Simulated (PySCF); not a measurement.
**doublet KOH−: levels of theory compared**

Aim: a comparison of 6 runs (UHF/STO-3G, UB3LYP/6-31G*, U-wB97M-V/def2-TZVPPD, U-wB97X/def2-TZVPPD, USVWN5/def2-TZVPPD, UCCSD(T)/def2-TZVPPD) of doublet KOH−. The job is set up through a Python script.

The calculation is run with PySCF 2.14.0.

9 further runs of the same task are left out: 4 that didn't finish, 5 set aside as unsound or not needed.

## 1. The system as given

KOH−: 3 atoms, total charge -1, spin state doublet. As SMILES of the parent species, `[OH][K]`. Geometry: relaxed at PBE0-D4/def2-TZVP. That shape belongs to the parent species and isn't relaxed for this state.

Bond lengths: O1–K2 2.210 Å, O1–H3 0.955 Å. Angles: K2–O1–H3 180.0°.

## 2. The energy at UHF/STO-3G (run 1)

mol.xyz reads:

```xyz
3
HKO
O     -0.368800     0.046800    -0.196900
K      1.559600    -0.315600     0.819400
H     -1.201800     0.204000    -0.635700
```

job.py reads:

```python
from pyscf import gto

system = gto.M(
    atom='mol.xyz',
    verbose=4,
    charge=-1,
    basis='sto-3g',
    max_memory=1860,
    spin=1,
)

mf = system.UHF()
mf.conv_tol = 1e-10
mf.kernel()
if not mf.converged:
    mf = mf.newton().run(mf.mo_coeff, mf.mo_occ)

etot = mf.e_tot
print(f'total energy: {etot:.8f} hartree')
```

Launch:

```
$ OMP_NUM_THREADS=1 python job.py
```

Standard output:

```text
PySCF version 2.14.0

[... 79 lines left out ...]
converged SCF energy = -667.228221458866  <S^2> = 0.7523699  2S+1 = 2.0023685
total energy: -667.22822146 hartree
```

It took 0.85 s on 1 thread of Arm Neoverse V1, shared host; peak memory 0.11 GiB.

## 3. The energy at UB3LYP/6-31G(d) (spherical functions) (run 2)

job.py reads:

```python
from pyscf import gto, dft

molecule = gto.M(
    atom=[
    ('O', (-0.368800, 0.046800, -0.196900)),
    ('K', (1.559600, -0.315600, 0.819400)),
    ('H', (-1.201800, 0.204000, -0.635700)),
],
    verbose=4,
    max_memory=1860,
    spin=1,
    basis='6-31g*',
    charge=-1,
)

mf = dft.UKS(molecule)
mf.xc = 'b3lyp'
mf.grids.level = 5
mf.conv_tol = 1e-10
mf.kernel()
if not mf.converged:
    mf = mf.newton().run(mf.mo_coeff, mf.mo_occ)

energy = mf.e_tot
print('E(%s) = %.9f' % ('B3LYP', energy))
```

Launch:

```
$ OMP_NUM_THREADS=1 python job.py
```

Standard output:

```text
PySCF version 2.14.0

[... 52 lines left out ...]
WARN: HOMO -0.0819330560259641 >= LUMO -0.0819330560259512
[... 50 lines left out ...]
converged SCF energy = -675.718762113719  <S^2> = 0.75053423  2S+1 = 2.0005342
E(B3LYP) = -675.718762114
```

Wall time 11 s (1 thread of Arm Neoverse V1, shared host); peak memory 0.24 GiB.

Runs 3 to 5 aren't shown in full; the table further down has their settings and results.

## 4. A single-point energy at UCCSD(T)/def2-TZVPPD (run 6)

job.py reads:

```python
from pyscf import gto, cc

mol = gto.M(
    atom='''
O   -0.368800   0.046800  -0.196900
K    1.559600  -0.315600   0.819400
H   -1.201800   0.204000  -0.635700
''',
    max_memory=1860,
    charge=-1,
    basis='def2-tzvppd',
    spin=1,
    verbose=3,
)

mf = mol.UHF()
mf.conv_tol = 1e-10
mf.kernel()
if not mf.converged:
    mf = mf.newton().run(mf.mo_coeff, mf.mo_occ)

mycc = cc.CCSD(mf, frozen=6)
mycc.kernel()
e_t = mycc.ccsd_t()
etot = mycc.e_tot + e_t
print(f'total energy: {etot:.8f} hartree')
```

Launch:

```
$ OMP_NUM_THREADS=1 python job.py
```

Standard output:

```text
converged SCF energy = -674.644268561028  <S^2> = 0.75004083  2S+1 = 2.0000408
E(UCCSD) = -675.0901935700967  E_corr = -0.4459250090684191
UCCSD(T) correction = -0.0129413256393521
total energy: -675.10313490 hartree
```

Run time: 3.3 min. Hardware: 1 thread of Arm Neoverse V1, shared host; peak memory 2.6 GiB.

## 5. All runs side by side

| run | level | integration grid | nlc grid | energy (Eh) | HOMO energy (eV) | LUMO energy (eV) | ⟨S²⟩ | wall time |
| --- | --- | --- | --- | --- | --- | --- | --- | --- |
| 1 | UHF/STO-3G | – | – | -667.228221 | 4.32 | 12.38 | 0.752 | 0.85 s |
| 2 | UB3LYP/6-31G* (spherical functions) | 5 | – | -675.718762 | 0.97 | 2.10 | 0.751 | 11 s |
| 3 | U-wB97M-V/def2-TZVPPD | 5 | 1 | -675.753485 | 0.33 | 2.89 | 0.750 | 93 s |
| 4 | U-wB97X/def2-TZVPPD | 5 | – | -675.793154 | -0.18 | 3.06 | 0.750 | 37 s |
| 5 | USVWN5/def2-TZVPPD | 5 | – | -673.545551 | 1.10 | 1.57 | 0.750 | 12 s |
| 6 | UCCSD(T)/def2-TZVPPD | – | – | -675.103135 | -0.11 | 3.10 | 0.750 | 3.3 min |

## 6. Summary of results

```
                                                         quantity          value
                                              run 6: total energy  -675.10313 Eh
run 6: HOMO energy (Hartree–Fock orbitals) (highest over α and β)       -0.11 eV
 run 6: LUMO energy (Hartree–Fock orbitals) (lowest over α and β)        3.10 eV
               run 6: correlation energy (6 core orbitals frozen)     -458.9 mEh
                                            run 6: (T) correction     -12.94 mEh
                         run 6: ⟨S²⟩ of the reference determinant          0.750
                                             run 6: T1 diagnostic          0.018
```

What this shows: Totals of different functionals can't be ranked against each other. In runs 1, 2, 3, 5 the HOMO lies above zero, so the outermost electron may be held by the basis alone. In run 1 the basis is minimal, so the values are rough. All runs together took 5.8 min, the longest 3.3 min.
